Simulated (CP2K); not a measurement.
# C2H3OSi− (SMILES C#C[SiH-]O) at MNDOD

What is the energy difference between two shapes of C2H3OSi− at MNDOD? 

The results are computed with CP2K 2026.2.

5 further runs of the same task are left out: 3 that didn't finish, 2 set aside as unsound or not needed.

## Step 1: The molecule

The species is C2H3OSi− (7 atoms), meant as a singlet with charge -1. SMILES: `C#C[SiH-]O`. The coordinates come from a GFN2-xTB relaxation. This is one conformer, not always the lowest.

Bond lengths: C1–C2 1.210 Å, C2–Si3 1.877 Å, Si3–O4 1.707 Å, C1–H5 1.062 Å, Si3–H6 1.545 Å, O4–H7 0.960 Å. Angles: C1–C2–Si3 163.0°, C2–Si3–O4 104.5°, C2–C1–H5 177.0°, C2–Si3–H6 96.7°, O4–Si3–H6 101.0°, Si3–O4–H7 115.9°.

## Step 2: Energy and gradient at MNDOD

Input file qs.inp:

```
&GLOBAL
 PROJECT_NAME qs
 RUN_TYPE ENERGY_FORCE
 PRINT_LEVEL MEDIUM
&END

&FORCE_EVAL
 METHOD QS
 &DFT
  CHARGE -1
  ! Quickstep
  &QS
   METHOD MNDOD
   EPS_DEFAULT 1.0E-10
   &SE
    &COULOMB
     CUTOFF [angstrom] 50
     RC_RANGE [angstrom] 0
    &END
    &EXCHANGE
     CUTOFF [angstrom] 50
     RC_RANGE [angstrom] 0
    &END
   &END
  &END
  &POISSON
   PERIODIC NONE
   POISSON_SOLVER ANALYTIC
  &END
  ! SCF settings
  &SCF
   SCF_GUESS ATOMIC
   EPS_SCF 1.0E-07
   MAX_SCF 40
   &OT
    MINIMIZER CG
    PRECONDITIONER FULL_ALL
   &END
   &OUTER_SCF
    EPS_SCF 1.0E-07
    MAX_SCF 5
   &END
  &END
  ! extra output
  &PRINT
   &MOMENTS
    PERIODIC F
    REFERENCE COM
    MAX_MOMENT 1
   &END
   &MO_CUBES
    NLUMO 5
    NHOMO -1
    WRITE_CUBE F
   &END
   &HIRSHFELD OFF
   &END
  &END
 &END
 &SUBSYS
  &CELL
   ABC 17.3 20.7 18.7
   PERIODIC NONE
  &END
  &COORD
   C      9.068390     9.029785    10.231625
   C      8.841130    10.209225    10.085185
   Si     7.977790    11.873215     9.991265
   O      8.167220    12.363485     8.367195
   H      9.322210     8.005565    10.354595
   H      9.091720    12.694435    10.678905
   H      9.062320    12.333685     8.021095
  &END
 &END
 &PRINT
  &FORCES ON
  &END
 &END
&END
```

Command:

```sh
$ OMP_NUM_THREADS=1 cp2k.psmp qs.inp > qs.out
```

Log:

```text
CP2K| version string:                                       CP2K version 2026.2
[...]
 GLOBAL| Method name                                                        CP2K
[...]
 GLOBAL| Run type                                                   ENERGY_FORCE
[...]
                             - Atoms:                                          7
[...]
                             - Spherical basis functions:                     24
[...]
 Number of electrons:                                                         22
[...]
     1 OT CG       0.15E+00    0.0     0.33941196       -21.3751385464 -2.14E+01
[...]
     8 OT CG       0.43E+00    0.0     0.00000005       -25.9479936697 -1.60E-12
  *** SCF run converged in     8 steps ***
  Core-core repulsion energy [eV]:                           1034.52145646766144
  Core Hamiltonian energy [eV]:                             -1161.88416913946730
  Two-electron integral energy [eV]:                        -1157.43620676597970
  Electronic energy [eV]:                                   -1740.60227252245704
  Total energy [eV]:                                         -706.08081605479560
  Atomic reference energy [eV]:                               705.28238307876859
  Heat of formation [kcal/mol]:                               -18.41230329304137
[...]
 SE_DIPOLE| Moment [Debye]         -1.71702474       1.96050597       1.95829088
 SE_DIPOLE| Derivative [a.u.]       0.00000000       0.00000000       0.00000000
 *** WARNING in qs_scf_post_se.F:140 :: Printing of MO cube files not ***
 *** implemented for Semi-Empirical method.                           ***
 ENERGY| Total FORCE_EVAL ( QS ) energy [hartree]            -25.947993669740438
 FORCES| Atomic forces [hartree/bohr]
 FORCES|   Atom     x               y               z               |f|
 FORCES|      1  9.12459675E-03 -1.02952722E-02  3.84072377E-04   1.37622094E-02
 FORCES|      2 -1.27196026E-02 -1.82699930E-03  3.77425733E-03   1.33929547E-02
 FORCES|      3  1.87715112E-02 -6.08315101E-05  3.26891919E-02   3.76955780E-02
 FORCES|      4  1.17802923E-02  7.38245091E-03 -3.17972956E-02   3.47036580E-02
 FORCES|      5 -2.93582281E-03  1.07253636E-02 -1.36150627E-03   1.12029540E-02
 FORCES|      6 -1.37059750E-02 -8.22837288E-03 -4.27248195E-03   1.65473253E-02
 FORCES|      7 -1.03149998E-02  2.30366139E-03  5.83762206E-04   1.05852187E-02
 FORCES| Sum     4.16333634E-16 -2.77555756E-17  3.74700271E-16
 FORCES| Total atomic force                                       5.60806883E-16
[...]
```

Wall time 1.1 s (1 thread of Arm Neoverse N1, shared host); peak memory 0.14 GiB.

## Step 3: The distorted shape, same level

Input file calc.inp:

```
&GLOBAL
   PROJECT_NAME calc
   RUN_TYPE ENERGY_FORCE
   PRINT_LEVEL MEDIUM
&END GLOBAL
&FORCE_EVAL
   METHOD QUICKSTEP
   &DFT
      CHARGE -1
      &QS
         METHOD MNDOD
         EPS_DEFAULT 1.0E-10
         &SE
            &COULOMB
               CUTOFF [angstrom] 50
               RC_RANGE [angstrom] 0
            &END COULOMB
            &EXCHANGE
               CUTOFF [angstrom] 50
               RC_RANGE [angstrom] 0
            &END EXCHANGE
         &END SE
      &END QS
      &POISSON
         PERIODIC NONE
         POISSON_SOLVER ANALYTIC
      &END POISSON
      &SCF
         SCF_GUESS ATOMIC
         EPS_SCF 1.0E-07
         MAX_SCF 40
         &OT
            MINIMIZER CG
            PRECONDITIONER FULL_ALL
         &END OT
         &OUTER_SCF
            EPS_SCF 1.0E-07
            MAX_SCF 5
         &END OUTER_SCF
      &END SCF
      &PRINT
         &MOMENTS
            PERIODIC F
            REFERENCE COM
            MAX_MOMENT 1
         &END MOMENTS
         &MO_CUBES
            NLUMO 5
            NHOMO -1
            WRITE_CUBE F
         &END MO_CUBES
         &HIRSHFELD OFF
         &END HIRSHFELD
      &END PRINT
   &END DFT
   &SUBSYS
      &CELL
         ABC 17.3 20.7 18.6
         PERIODIC NONE
      &END CELL
      &COORD
         C      9.053295     9.018288    10.202800
         C      8.828393    10.181157    10.103865
         Si     7.979510    11.827281     9.967793
         O      8.173669    12.360671     8.340178
         H      9.320490     7.997104    10.326073
         H      9.120817    12.702896    10.606656
         H      9.046354    12.318431     7.993344
      &END COORD
   &END SUBSYS
   &PRINT
      &FORCES ON
      &END FORCES
   &END PRINT
&END FORCE_EVAL
```

Command:

```sh
$ OMP_NUM_THREADS=1 cp2k.psmp calc.inp > calc.out
```

Log:

```text
CP2K| version string:                                       CP2K version 2026.2
[...]
 GLOBAL| Method name                                                        CP2K
[...]
 GLOBAL| Run type                                                   ENERGY_FORCE
[...]
                             - Atoms:                                          7
[...]
                             - Spherical basis functions:                     24
[...]
 Number of electrons:                                                         22
[...]
     1 OT CG       0.15E+00    0.0     0.33877626       -21.3301522035 -2.13E+01
[...]
     8 OT CG       0.37E+00    0.0     0.00000002       -25.9461736968 -5.15E-13
  *** SCF run converged in     8 steps ***
  Core-core repulsion energy [eV]:                           1036.18746573762382
  Core Hamiltonian energy [eV]:                             -1162.74041458225179
  Two-electron integral energy [eV]:                        -1158.95668645311957
  Electronic energy [eV]:                                   -1742.21875780881192
  Total energy [eV]:                                         -706.03129207118786
  Atomic reference energy [eV]:                               705.28238307876859
  Heat of formation [kcal/mol]:                               -17.27025300974272
[...]
 SE_DIPOLE| Moment [Debye]         -1.67071278       2.33355505       1.85707205
 SE_DIPOLE| Derivative [a.u.]       0.00000000       0.00000000       0.00000000
 *** WARNING in qs_scf_post_se.F:140 :: Printing of MO cube files not ***
 *** implemented for Semi-Empirical method.                           ***
 ENERGY| Total FORCE_EVAL ( QS ) energy [hartree]            -25.946173696751458
 FORCES| Atomic forces [hartree/bohr]
 FORCES|   Atom     x               y               z               |f|
 FORCES|      1  1.93800166E-02 -5.50552739E-02  8.08979841E-03   5.89246388E-02
 FORCES|      2 -1.84309109E-02  3.82662234E-02 -5.84832080E-03   4.28742952E-02
 FORCES|      3  2.13393649E-02  1.76319592E-02  2.66366975E-02   3.84157277E-02
 FORCES|      4 -9.10383543E-03  1.27937232E-03 -1.65814440E-02   1.89594540E-02
 FORCES|      5 -3.57542341E-03  9.50985283E-03 -2.40010854E-03   1.04394193E-02
 FORCES|      6 -1.83963062E-02 -1.35602010E-02 -3.29588125E-03   2.30903868E-02
 FORCES|      7  8.78709444E-03  1.92806705E-03 -6.60074134E-03   1.11579683E-02
 FORCES| Sum     5.55111512E-17 -2.91433544E-16  1.24900090E-16
 FORCES| Total atomic force                                       3.21892887E-16
[...]
```

It took 1.1 s on 1 thread of Arm Neoverse N1, shared host; peak memory 0.14 GiB.

## Step 4: Outcome

At MNDOD:

| quantity | value |
| --- | --- |
| first shape: total energy | -25.94799 Eh |
| first shape: heat of formation at this unrelaxed shape | -18.4 kcal/mol |
| first shape: largest force on an atom | 1.938 eV/Å |
| distorted shape: total energy | -25.94617 Eh |
| distorted shape: heat of formation at this unrelaxed shape | -17.3 kcal/mol |
| distorted shape: largest force on an atom | 3.030 eV/Å |
| energy change with the atoms displaced | 0.050 eV |

**Reading.** With the atoms displaced the energy rises by 0.05 eV (4.8 kJ/mol). The first shape isn't relaxed at this level, so the change isn't measured from a minimum. The largest force (first shape) is 1.94 eV/Å: the shape isn't a stationary point for this species at this level.
